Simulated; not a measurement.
# GdSi2 (MoSi2 type): the equilibrium volume, part 2 of 4

Aim: the volume at which the pressure of GdSi2 (MoSi2 type) vanishes. The start comes from a prototype table, not from a measured structure.

DFT PBE+U (U_eff = 6 eV on Gd 4f), scalar-relativistic, plane waves, PAW. Earlier steps stand in the parts before.

### 4 Shape and atoms relaxed at this volume

input.yaml

```yaml
crystal:
  lattice:
    - [-1.8277714847, 1.8277714847, 4.4735482339]
    - [1.8277714847, -1.8277714847, 4.4735482339]
    - [1.8277714847, 1.8277714847, -4.4735482339]
  atoms:
    - { symbol: Gd, position: [0.0, 0.0, 0.0], spin: 8.06 }
    - { symbol: Si, position: [0.3353, 0.3353, 0.0] }
    - { symbol: Si, position: [0.6647, 0.6647, 0.0] }
basis:
  ecutwfc: 420
  ecutrho_ratio: 4
kpoints:
  mp_grid: { grid: [12, 12, 12] }
hamiltonian:
  xc: pbe
  hubbard: { sites: [{ species: Gd, l: f, u_eff: 6.0 }] }
scf:
  occupations: { method: gaussian, width: 0.05 }
  lower_state_search: "off"
output:
  forces: true
  stress: true
  eigenvalues: true
  populations: true
magnetization:
  spin_polarized: true
relax:
  f_tol: 0.04
  max_steps: 40
  cell: { stress_tol: 0.4, fix: [volume] }
checkpoint:
  read: start.run
  write: ck
  compress: false
  write_wavefunctions: false
  write_every: 100000
```

The run starts from a saved state of the same cell, the folder start.run.

The run is started by

```console
> dft run input.yaml --threads 2 --pin off --max-ram 2662MiB --backend cpu --events-out ev --progress --plain --runs-dir out
```

Output:

```text
Warning: checkpoint.read: spin seed differs: saved bffee7f78164…, current afb7186fa6ae…; the loaded state replaces the seed-built initial guess (but the starting_ns of a DFT+U solve that opens without the state's occupation matrices), so the run may converge into the producing seed's basin, or, where the symmetry group that follows from this deck's starting moments and starting_ns does not hold the saved magnetisation, lose that magnetisation at its first build. Where atoms have moved since the state was saved, this difference can also decide whether moments are moved with them. A self-consistent run of this deck without the state starts from its starting moments and, under a DFT+U term, its starting_ns
Warning: RAYON_NUM_THREADS=2 ignored (pool sized by the plan → 2); use --threads N
Gd: projections on atomic orbitals take those of the free atom [Kr 4d10] 4f7 5s2 5p6 5d1 6s2, of charge +0.00 (hamiltonian.pseudopotentials.projection_atoms); the dataset's partial waves leave at most 2.5e-4 of an orbital's norm unspanned inside its sphere
Si: projections on atomic orbitals take those of the free atom [Ne] 3s2 3p2, of charge +0.00 (hamiltonian.pseudopotentials.projection_atoms); the dataset's partial waves leave at most 6.1e-8 of an orbital's norm unspanned inside its sphere
Engine: dft, aarch64-unknown-linux-gnu
Pseudopotentials: kind: paw
Pseudopotential: Gd, paw, valence charge 18, recommended cutoff 420 eV (normal), Gd.paw
Pseudopotential: Si, paw, valence charge 4, recommended cutoff 420 eV (normal), Si.paw
Functional definition: PBE
  parameter kappa = 0.804
  parameter beta = 0.06672455060314922
  exchange = pbe_x(kappa = kappa, mu = beta*pi^2/3)
  correlation = pbe_c(beta = beta)
Crystal: 3 atoms, lattice volume = 59.780 Å³
Basis set: ecut = 420 eV, 1203 PW (Γ), exchange–correlation on 72×72×72 points (8 copies of the dense FFT grid, shifted against one another)
Bands: 22, of which v1, the nominal top of the filled ones, is band 13 counted from 1 (12 counted from 0)
Symmetry: 16 space group operations
Space group: I4/mmm (ITA 139), of the structure as read, at distance tolerance 3.9e-5 Å
Magnetic group: BNS 139.531 (UNI 1191), of the structure as read, at distance tolerance 3.9e-5 Å
k-points: 163 of 1728
Non-local potential: Gd, projectors of the file, l = 0: 3, l = 1: 2, l = 2: 2, l = 3: 3
Non-local potential: Si, projectors of the file, l = 0: 2, l = 1: 2, l = 2: 2
PAW form: soft (Blöchl's): semilocal exchange-correlation on the pseudo side does not see the compensation charge
PAW one-centre angular grid: Gd, 590 points (default); XC on 64 Gauss nodes
PAW one-centre angular grid: Si, 110 points (default); XC on 64 Gauss nodes
Initial density: read from a saved state, or passed on in memory by an earlier SCF of this step, an earlier step, the calling program or the single point that the run made first
Stability of the state it starts from, as read at its close in the collinear treatment: not read negative (Ritz values of 1 − χ₀K, real part plus size of imaginary part, from 0.70 to 0.99, by its mixing steps under the symmetry group of the SCF that read it); its run was given moments
Starting moments: Σ|m| = 8.06 μB on 1 of 3 sites; this step starts from the density that it was given
Initial wavefunctions: pseudopotential atomic-orbital guess
Functional: x = pbe(κ = 0.804, μ = 0.2195149727645171), c = pbe(β = 0.06672455060314922)
iter 1 solved again at ethr=3.56e-9 eV; its pass at ethr=3.10e-3 eV (dr2=9.25e-7 eV) is discarded
SCF iter   1: F=—  HF=-10603.620814 eV  |F-HF|=—  |Δ(HF+E_count)|=         —  Δρ=3.79e-6 (↑3.79e-6 ↓3.39e-6)  dr2=7.18e-9  dr2_m=5.55e-9  M=8.264 μB ∫|m|=8.277 μB  β_m=0.30  ethr=3.56e-9  ⟨swp⟩=4.2  Hψ=64368  notcnv=0
preconditioner: auto → Kerker (q_TF=auto, 2.375 Å⁻¹)  [metal: Δε(μ)=0.002 eV  Ē_g=12.720 eV  σ=0.050 eV  W_gap=0.02  n_scr=10 (ndim 8)  ℏωp=23.5 eV  f_vac=0.000  D(μ)=3.15/eV (n_scr^D=32)]
spin=Collinear: Kerker preconditioning applied to the charge; magnetization (m = ρ↑ − ρ↓) channel mixes plain (no charge-response kernel on spin).
SCF iter   2: F=-10603.620814 eV  HF=-10603.620814 eV  |F-HF|=9.21e-9  |Δ(HF+E_count)|=   2.25e-9  Δρ=3.11e-6 (↑3.11e-6 ↓2.87e-6)  dr2=3.81e-9  dr2_m=4.03e-9  M=8.264 μB ∫|m|=8.277 μB  ethr=2.76e-11  ⟨swp⟩=6.0  Hψ=24996  notcnv=0
SCF 1 converged in 2 iterations: F = -10603.620814 eV  dr2 = 3.81e-9
relax step   1: F+E_penalty+E_count = -10603.62081388 eV  Δ(F+E_penalty+E_count) = +0.000e0 eV  max|allowed force component| = 8.694e-1 eV/Å  Δτ_max = 0.0000 Å  P = +3.350 GPa  Ω = 59.780 Å³  fix = [volume]  reactions: volume +3.350 GPa  (2 SCF iters, dr2 threshold 1.00e-7 eV, accepted)
Basis set: ecut = 420 eV, 1179 PW (Γ), exchange–correlation on 72×72×72 points (8 copies of the dense FFT grid, shifted against one another)
Initial density: handed on by an earlier stage of this run
Initial wavefunctions: those handed on with the density
iter 1 solved again at ethr=9.97e-4 eV; its pass at ethr=3.10e-3 eV (dr2=2.59e-1 eV) is discarded
SCF iter   1: F=—  HF=-10603.924703 eV  |F-HF|=—  |Δ(HF+E_count)|=         —  Δρ=8.13e-3 (↑8.13e-3 ↓6.95e-3)  dr2=2.64e-1  dr2_m=1.04e-2  M=7.833 μB ∫|m|=7.879 μB  β_m=0.30  ethr=9.97e-4  ⟨swp⟩=1.0  Hψ=45416  notcnv=0
preconditioner: auto → Kerker (q_TF=auto, 2.375 Å⁻¹)  [metal: Δε(μ)=0.006 eV  Ē_g=12.766 eV  σ=0.050 eV  W_gap=0.07  n_scr=10 (ndim 8)  ℏωp=23.5 eV  f_vac=0.000  D(μ)=2.22/eV (n_scr^D=14)]
spin=Collinear: Kerker preconditioning applied to the charge; magnetization (m = ρ↑ − ρ↓) channel mixes plain (no charge-response kernel on spin).
SCF iter   2: F=—  HF=-10603.903196 eV  |F-HF|=—  |Δ(HF+E_count)|=   2.15e-2  Δρ=6.18e-3 (↑6.18e-3 ↓5.40e-3)  dr2=1.59e-1  dr2_m=5.86e-3  M=7.811 μB ∫|m|=7.860 μB  β_m=0.65  ethr=9.97e-4  ⟨swp⟩=1.0  Hψ=7173  notcnv=0
SCF iter   3: F=—  HF=-10603.872305 eV  |F-HF|=—  |Δ(HF+E_count)|=   3.09e-2  Δρ=8.30e-4 (↑8.30e-4 ↓7.57e-4)  dr2=1.22e-3  dr2_m=5.34e-5  M=7.718 μB ∫|m|=7.785 μB  β_m=0.62  ethr=6.12e-4  ⟨swp⟩=2.7  Hψ=12332  notcnv=0  defer=3
SCF iter   4: F=—  HF=-10603.872079 eV  |F-HF|=—  |Δ(HF+E_count)|=   2.26e-4  Δρ=4.69e-4 (↑4.04e-4 ↓4.69e-4)  dr2=3.97e-4  dr2_m=1.18e-5  M=7.716 μB ∫|m|=7.783 μB  β_m=0.71  ethr=4.68e-6  ⟨swp⟩=2.0  Hψ=14737  notcnv=0  defer=75
SCF iter   5: F=—  HF=-10603.872093 eV  |F-HF|=—  |Δ(HF+E_count)|=   1.39e-5  Δρ=1.62e-4 (↑1.22e-4 ↓1.62e-4)  dr2=4.70e-5  dr2_m=1.75e-6  M=7.715 μB ∫|m|=7.782 μB  β_m=0.85  ethr=1.53e-6  ⟨swp⟩=2.5  Hψ=10751  notcnv=0  defer=76
SCF iter   6: F=—  HF=-10603.872105 eV  |F-HF|=—  |Δ(HF+E_count)|=   1.16e-5  Δρ=3.73e-5 (↑3.11e-5 ↓3.73e-5)  dr2=1.48e-6  dr2_m=3.44e-7  M=7.716 μB ∫|m|=7.783 μB  β_m=0.93  ethr=1.81e-7  ⟨swp⟩=2.3  Hψ=10012  notcnv=0  defer=76
iter 7 did not close the SCF: its close was put off until two iterations running show no level that it waits for move by more than its bar (scf_convergence_deferred on its scf_iter line)
SCF iter   7: F=-10603.872108 eV  HF=-10603.872107 eV  |F-HF|=1.41e-7  |Δ(HF+E_count)|=   2.68e-6  Δρ=1.02e-5 (↑9.64e-6 ↓1.02e-5)  dr2=3.71e-8  dr2_m=4.43e-8  M=7.718 μB ∫|m|=7.784 μB  β_m=0.96  ethr=1.15e-9  ⟨swp⟩=8.1  Hψ=37800  notcnv=0
iter 8 did not close the SCF: its close was put off until two iterations running show no level that it waits for move by more than its bar (scf_convergence_deferred on its scf_iter line)
SCF iter   8: F=-10603.872108 eV  HF=-10603.872108 eV  |F-HF|=8.63e-9  |Δ(HF+E_count)|=   2.64e-7  Δρ=2.48e-6 (↑2.48e-6 ↓2.38e-6)  dr2=8.29e-10  dr2_m=2.99e-9  M=7.718 μB ∫|m|=7.785 μB  β_m=0.98  ethr=1.43e-10  ⟨swp⟩=2.5  Hψ=24464  notcnv=0
SCF iter   9: F=-10603.872108 eV  HF=-10603.872108 eV  |F-HF|=7.59e-10  |Δ(HF+E_count)|=   1.45e-8  Δρ=8.51e-7 (↑8.17e-7 ↓8.51e-7)  dr2=9.35e-11  dr2_m=3.54e-10  M=7.718 μB ∫|m|=7.785 μB  ethr=3.19e-12  ⟨swp⟩=1.4  Hψ=20908  notcnv=0
SCF 2 converged in 9 iterations: F = -10603.872108 eV  dr2 = 9.35e-11
relax step   2: F+E_penalty+E_count = -10603.87210777 eV  Δ(F+E_penalty+E_count) = -2.513e-1 eV  max|allowed force component| = 5.814e-1 eV/Å  Δτ_max = 0.1679 Å  P = +2.372 GPa  Ω = 59.780 Å³  fix = [volume]  reactions: volume +2.372 GPa  (9 SCF iters, dr2 threshold 3.00e-7 eV, accepted)
Basis set: ecut = 420 eV, 1171 PW (Γ), exchange–correlation on 72×72×72 points (8 copies of the dense FFT grid, shifted against one another)
iter 1 solved again at ethr=3.58e-4 eV; its pass at ethr=3.10e-3 eV (dr2=9.32e-2 eV) is discarded
SCF iter   1: F=—  HF=-10604.116554 eV  |F-HF|=—  |Δ(HF+E_count)|=         —  Δρ=6.65e-3 (↑6.64e-3 ↓6.65e-3)  dr2=9.38e-2  dr2_m=1.32e-2  M=7.580 μB ∫|m|=7.663 μB  β_m=0.30  ethr=3.58e-4  ⟨swp⟩=1.1  Hψ=48024  notcnv=0
preconditioner: auto → Kerker (q_TF=auto, 2.375 Å⁻¹)  [metal: Δε(μ)=0.007 eV  Ē_g=12.807 eV  σ=0.050 eV  W_gap=0.08  n_scr=10 (ndim 8)  ℏωp=23.5 eV  f_vac=0.000  D(μ)=1.87/eV (n_scr^D=10)]
spin=Collinear: Kerker preconditioning applied to the charge; magnetization (m = ρ↑ − ρ↓) channel mixes plain (no charge-response kernel on spin).
SCF iter   2: F=—  HF=-10604.111510 eV  |F-HF|=—  |Δ(HF+E_count)|=   5.04e-3  Δρ=4.99e-3 (↑4.99e-3 ↓4.87e-3)  dr2=5.64e-2  dr2_m=6.67e-3  M=7.585 μB ∫|m|=7.663 μB  β_m=0.65  ethr=3.58e-4  ⟨swp⟩=1.3  Hψ=7365  notcnv=0
SCF iter   3: F=—  HF=-10604.103483 eV  |F-HF|=—  |Δ(HF+E_count)|=   8.03e-3  Δρ=6.13e-4 (↑5.61e-4 ↓6.13e-4)  dr2=7.13e-4  dr2_m=5.83e-5  M=7.599 μB ∫|m|=7.667 μB  β_m=0.72  ethr=2.17e-4  ⟨swp⟩=2.8  Hψ=12540  notcnv=0  defer=1
SCF iter   4: F=—  HF=-10604.103572 eV  |F-HF|=—  |Δ(HF+E_count)|=   8.94e-5  Δρ=3.27e-4 (↑3.27e-4 ↓3.26e-4)  dr2=1.47e-4  dr2_m=3.14e-5  M=7.607 μB ∫|m|=7.674 μB  β_m=0.69  ethr=2.74e-6  ⟨swp⟩=2.0  Hψ=13104  notcnv=0  defer=1
SCF iter   5: F=—  HF=-10604.103595 eV  |F-HF|=—  |Δ(HF+E_count)|=   2.33e-5  Δρ=1.24e-4 (↑1.24e-4 ↓1.06e-4)  dr2=1.45e-5  dr2_m=4.46e-6  M=7.611 μB ∫|m|=7.678 μB  β_m=0.85  ethr=5.67e-7  ⟨swp⟩=2.0  Hψ=12614  notcnv=0  defer=1
SCF iter   6: F=—  HF=-10604.103615 eV  |F-HF|=—  |Δ(HF+E_count)|=   1.92e-5  Δρ=3.73e-5 (↑3.73e-5 ↓3.61e-5)  dr2=1.50e-6  dr2_m=4.28e-7  M=7.614 μB ∫|m|=7.681 μB  β_m=0.92  ethr=5.59e-8  ⟨swp⟩=2.1  Hψ=11192  notcnv=0  defer=2
iter 7 did not close the SCF: its close was put off until two iterations running show no level that it waits for move by more than its bar (scf_convergence_deferred on its scf_iter line)
SCF iter   7: F=-10604.103618 eV  HF=-10604.103617 eV  |F-HF|=7.64e-8  |Δ(HF+E_count)|=   2.93e-6  Δρ=1.02e-5 (↑1.02e-5 ↓7.66e-6)  dr2=7.12e-8  dr2_m=3.03e-8  M=7.615 μB ∫|m|=7.682 μB  β_m=0.96  ethr=1.15e-9  ⟨swp⟩=7.9  Hψ=38015  notcnv=0
iter 8 did not close the SCF: its close was put off until two iterations running show no level that it waits for move by more than its bar (scf_convergence_deferred on its scf_iter line)
SCF iter   8: F=-10604.103618 eV  HF=-10604.103618 eV  |F-HF|=2.39e-9  |Δ(HF+E_count)|=   1.57e-7  Δρ=2.06e-6 (↑2.06e-6 ↓1.32e-6)  dr2=3.91e-9  dr2_m=7.84e-10  M=7.615 μB ∫|m|=7.683 μB  β_m=0.98  ethr=2.74e-10  ⟨swp⟩=2.6  Hψ=24393  notcnv=0
SCF iter   9: F=-10604.103618 eV  HF=-10604.103618 eV  |F-HF|=7.28e-11  |Δ(HF+E_count)|=   3.98e-9  Δρ=5.08e-7 (↑5.08e-7 ↓4.48e-7)  dr2=3.55e-10  dr2_m=4.66e-11  M=7.615 μB ∫|m|=7.683 μB  ethr=1.50e-11  ⟨swp⟩=1.5  Hψ=20338  notcnv=0
SCF 3 converged in 9 iterations: F = -10604.103618 eV  dr2 = 3.55e-10
relax step   3: F+E_penalty+E_count = -10604.10361763 eV  Δ(F+E_penalty+E_count) = -2.315e-1 eV  max|allowed force component| = 8.186e-1 eV/Å  Δτ_max = 0.1980 Å  P = +2.891 GPa  Ω = 59.780 Å³  fix = [volume]  reactions: volume +2.891 GPa  (9 SCF iters, dr2 threshold 3.00e-7 eV, accepted)
[... 12 lines left out ...]
relax step   4: F+E_penalty+E_count = -10604.46579814 eV  Δ(F+E_penalty+E_count) = -3.622e-1 eV  max|allowed force component| = 7.140e-1 eV/Å  Δτ_max = 0.0391 Å  P = +0.808 GPa  Ω = 59.780 Å³  energy of the carried Pulay correction = -6.008e-18 eV  fix = [volume]  reactions: volume +0.808 GPa  (7 SCF iters, dr2 threshold 3.00e-7 eV, accepted)
[... 16 lines left out ...]
relax step   5: F+E_penalty+E_count = -10604.67755571 eV  Δ(F+E_penalty+E_count) = -2.118e-1 eV  max|allowed force component| = 1.607e-1 eV/Å  Δτ_max = 0.0273 Å  P = -1.356 GPa  Ω = 59.780 Å³  energy of the carried Pulay correction = -2.003e-18 eV  fix = [volume]  reactions: volume -1.356 GPa  (9 SCF iters, dr2 threshold 3.00e-7 eV, accepted)
[... 13 lines left out ...]
relax step   6: F+E_penalty+E_count = -10604.69151283 eV  Δ(F+E_penalty+E_count) = -1.396e-2 eV  max|allowed force component| = 2.048e-2 eV/Å  Δτ_max = 0.0146 Å  P = -1.903 GPa  Ω = 59.780 Å³  fix = [volume]  reactions: volume -1.903 GPa  (8 SCF iters, dr2 threshold 3.00e-7 eV, accepted)
Basis set: ecut = 420 eV, 1177 PW (Γ), exchange–correlation on 80×80×80 points (8 copies of the dense FFT grid, shifted against one another)
Initial wavefunctions: pseudopotential atomic-orbital guess (no wavefunctions were taken with the density)
iter 1 solved again at ethr=1.02e-7 eV; its pass at ethr=3.10e-3 eV (dr2=2.64e-5 eV) is discarded
SCF iter   1: F=—  HF=-10604.697815 eV  |F-HF|=—  |Δ(HF+E_count)|=         —  Δρ=1.21e-4 (↑1.21e-4 ↓1.21e-4)  dr2=4.04e-6  dr2_m=1.75e-6  M=7.652 μB ∫|m|=7.750 μB  β_m=0.30  ethr=1.02e-7  ⟨swp⟩=3.1  Hψ=56211  notcnv=0
preconditioner: auto → Kerker (q_TF=auto, 2.375 Å⁻¹)  [metal: Δε(μ)=0.011 eV  Ē_g=12.804 eV  σ=0.050 eV  W_gap=0.12  n_scr=10 (ndim 8)  ℏωp=23.5 eV  f_vac=0.000  D(μ)=1.55/eV (n_scr^D=10)]
spin=Collinear: Kerker preconditioning applied to the charge; magnetization (m = ρ↑ − ρ↓) channel mixes plain (no charge-response kernel on spin).
SCF iter   2: F=—  HF=-10604.697818 eV  |F-HF|=—  |Δ(HF+E_count)|=   2.92e-6  Δρ=9.84e-5 (↑9.84e-5 ↓8.79e-5)  dr2=3.83e-6  dr2_m=1.09e-6  M=7.651 μB ∫|m|=7.749 μB  β_m=0.47  ethr=1.55e-8  ⟨swp⟩=2.1  Hψ=11044  notcnv=0
SCF iter   3: F=—  HF=-10604.697827 eV  |F-HF|=—  |Δ(HF+E_count)|=   8.73e-6  Δρ=4.34e-5 (↑4.34e-5 ↓3.49e-5)  dr2=1.34e-6  dr2_m=1.75e-7  M=7.652 μB ∫|m|=7.750 μB  β_m=0.64  ethr=1.47e-8  ⟨swp⟩=2.0  Hψ=11153  notcnv=0
SCF iter   4: F=—  HF=-10604.697828 eV  |F-HF|=—  |Δ(HF+E_count)|=   9.83e-7  Δρ=5.77e-6 (↑3.84e-6 ↓5.77e-6)  dr2=2.87e-8  dr2_m=2.09e-9  M=7.652 μB ∫|m|=7.750 μB  β_m=0.81  ethr=5.14e-9  ⟨swp⟩=2.0  Hψ=11337  notcnv=0
SCF iter   5: F=—  HF=-10604.697828 eV  |F-HF|=—  |Δ(HF+E_count)|=   1.65e-8  Δρ=8.81e-7 (↑8.64e-7 ↓8.81e-7)  dr2=1.05e-9  dr2_m=1.52e-10  M=7.652 μB ∫|m|=7.750 μB  β_m=0.91  ethr=7.38e-12  ⟨swp⟩=3.7  Hψ=29281  notcnv=0
SCF iter   6: F=-10604.697828 eV  HF=-10604.697828 eV  |F-HF|=1.09e-11  |Δ(HF+E_count)|=   1.56e-9  Δρ=2.86e-7 (↑2.86e-7 ↓2.65e-7)  dr2=1.10e-10  dr2_m=1.42e-11  M=7.652 μB ∫|m|=7.750 μB  ethr=4.05e-12  ⟨swp⟩=4.0  Hψ=19682  notcnv=0
SCF 7 converged in 6 iterations: F = -10604.697828 eV  dr2 = 1.10e-10
relax step   7: F+E_penalty+E_count = -10604.69782809 eV  Δ(F+E_penalty+E_count) = -6.315e-3 eV  max|allowed force component| = 2.069e-2 eV/Å  Δτ_max = 0.0000 Å  P = -1.733 GPa  Ω = 59.780 Å³  fix = [volume]  reactions: volume -1.733 GPa  stress off target by 1.33e-1 GPa on what of the cell is left free  SCF on the basis re-selected at this cell (its energy is not comparable with the rows above)  (6 SCF iters)
basis re-selected at this cell: Δ(F+E_penalty+E_count) = -6.315e-3 eV, ΔP = +0.170 GPa vs the last step (what re-selecting the basis moved, of the pressure what is left beyond the Pulay correction that the steps carried, after the strain that the cell walked since its last selection, with what the two solves' SCF thresholds leave and, on support functions, any second-order correction that the steps lacked; it is no measure of the basis error at this ecutwfc). The dense FFT grid was sized anew with the basis: this SCF ran on 40×40×40 points, the steps before it on 36×36×36, so part of this shift can come from that change (see relax.cell in the input reference). This SCF's stress stands 1.33e-1 GPa from its target on what of the cell is left free (relax.cell.stress_tol is 4.00e-1 GPa) and its largest allowed force component is 2.07e-2 eV/Å (relax.f_tol is 4.00e-2 eV/Å): within both
SCF converged after 6 iterations
Magnetization: 7.6516 μB (16.8258 up, 9.1742 down)
Absolute magnetization: 7.7507 μB (∫|ρ↑−ρ↓|, with the PAW one-centre terms)
Spin contamination: 0.0367 ħ² per cell (⟨S²⟩ above its minimum at these occupations)
Per-site moments (μB) at R_I (Å): [(7.28852226000795, 1.2386704578971641), (-0.013718023197420699, 1.0674947051447274), (-0.013718023197420826, 1.0674947051447274)]
Free energy (F): -10604.697828 eV
Harris-Foulkes:  -10604.697828 eV  (|F-HF|=1.09e-11)
Internal energy: -10604.695896 eV  (E = F + TS)
E sigma→0 (E₀):  -10604.696862 eV
Entropy (-TS):   -0.001933 eV (-0.644 meV/atom)
Fermi energy:    11.781593 eV
--- Per-component energies (eV) ---
  E_band       = -13.182547
  E_kinetic    = 487.212740
  E_local      = -2390.116649  (includes V_loc(G=0)·N_el)
  E_nonlocal   = 334.837724
  E_hartree    = 1015.245898
  E_xc         = -346.386458
  E_vxc        = -350.051051  (∫ρ·V_xc dr)
  E_hubbard    = 0.076287  (on-site DFT+U / exact-exchange correction)
  E_vhub       = -20.891302  (the Hubbard potential's part of the band-sum identity)
  E_paw        = -7471.652045  (= ΣΔE_a)
  E_vpaw       = -104.665584  (= ΣTr[D̂ρ^β])
  E_aug_tail   = 0.000013  (compensation charges beyond the density's cutoff)
  E_ewald      = -2233.913406
  E_smearing   = -0.001933  (= −TS)
  E_closure    = 0.000000  (closes the sum)
  Σ components = -10604.697828   (vs F -10604.697828, Δ=0.00e0)
--- Forces (eV/Å), atoms counted from 1 ---
  atom   1  Gd    -0.00000000     0.00000000     0.00000000
  atom   2  Si     0.00000000     0.00000000    -0.02069218
  atom   3  Si    -0.00000000     0.00000000     0.02069218
  max |Σ_I F_I| component: 7.63e-17 eV/Å
--- Stress (GPa, compression-positive) ---
       -1.799504      -0.000000       0.000000
       -0.000000      -1.799504      -0.000000
        0.000000      -0.000000      -1.600306
  P = ⅓ Tr σ = -1.7331 GPa (-17.331 kbar)
--- Band table (eV; the first three rows and the last of 326) ---
  k-point 0 ↑: bands = ["-33.5709", "-10.9688", "-10.7283", "-10.7283", "0.1127", "3.6888", "3.7098", "3.7098", "3.7169", "3.7871", "3.8016", "3.8016", "7.5139", "8.0974", "10.5510", "10.5510", "10.8081", "13.2193", "14.8234", "15.7707", "16.4656", "16.7975"]
  k-point 1 ↑: bands = ["-33.5655", "-10.9580", "-10.7716", "-10.7655", "0.2935", "3.6952", "3.7076", "3.7108", "3.7213", "3.7832", "3.7963", "3.7966", "7.4020", "8.3501", "9.9271", "10.1488", "10.9743", "13.9602", "15.1586", "15.7154", "15.7320", "16.6613"]
  k-point 2 ↑: bands = ["-33.5509", "-10.9292", "-10.8835", "-10.8657", "0.8252", "3.7027", "3.7123", "3.7131", "3.7306", "3.7723", "3.7848", "3.7855", "7.0997", "8.8093", "8.9831", "9.6214", "11.4336", "13.3987", "15.3213", "15.3953", "16.0393", "17.0781"]
  k-point 162 ↓: bands = ["-30.3588", "-8.7111", "-8.2422", "-8.2422", "0.8520", "5.4387", "11.0407", "11.1518", "11.1518", "11.9797", "13.0546", "14.3436", "14.7705", "14.7705", "14.9163", "15.0015", "15.0015", "15.0672", "15.2553", "15.2553", "15.4841", "16.3965"]
Occupation matrices written to <dir>
--- Relaxed structure (6 steps of the walk, 6 accepted, 1 SCFs on fresh bases) ---
  F+E_penalty+E_count = -10604.69782809 eV   max|allowed force component| = 2.069e-2 eV/Å   (the final SCF, on the basis selected at the relaxed cell)
  cell:  # Å, volume = 59.7800 Å³
    - [-1.7127455962881093, 1.712745596288109, 5.094601278778837]
    - [1.7127455962881093, -1.712745596288109, 5.094601278778837]
    - [1.7127455962881093, 1.712745596288109, -5.094601278778837]
  atoms:
    - { symbol: Gd, position: [9.403105851168186e-35, 1.0895617237356863e-33, 9.252837384606788e-34] }
    - { symbol: Si, position: [0.2947078004119949, 0.2947078004119949, -4.5350651657378574e-34] }
    - { symbol: Si, position: [0.7052921995880052, 0.7052921995880052, -5.692708452712576e-34] }
--- Löwdin populations: 3 sites ---
  site symbol       q [e]    m [muB]
     0     Gd     17.7868     7.6803
     1     Si      4.0471    -0.0193
     2     Si      4.0471    -0.0193
  spilling = 0.004581 (of n_electrons = 26.000000)
```

Wall time 2.5 min (2 threads of Arm Neoverse V1, shared host); peak memory 0.81 GiB.

Relaxation path:

| step | energy from step 1 (meV/atom) | largest force component (eV/Å) | pressure (GPa) | volume (Å³/atom) |
| --- | --- | --- | --- | --- |
| 1 | 0.0 | 0.869 | 3.35 | 19.927 |
| 2 | -83.8 | 0.581 | 2.37 | 19.927 |
| 3 | -160.9 | 0.819 | 2.89 | 19.927 |
| 4 | -281.7 | 0.714 | 0.81 | 19.927 |
| 5 | -352.2 | 0.161 | -1.36 | 19.927 |
| 6 | -356.9 | 0.020 | -1.90 | 19.927 |
| 7 | -359.0 | 0.021 | -1.73 | 19.927 |

Step 1 is the start. Step 7 repeats the geometry before it on a plane-wave basis chosen anew for the final cell, which shifts the energy by -2.1 meV/atom. The run keeps the 16 symmetry operations that it found, so it can't reach a distortion that breaks them.

Result: volume 19.927 Å³/atom, pressure -1.73 GPa, metallic, spin moments in the atoms' spheres Gd 7.29 μB.

(Continued in part 3 of 4.)
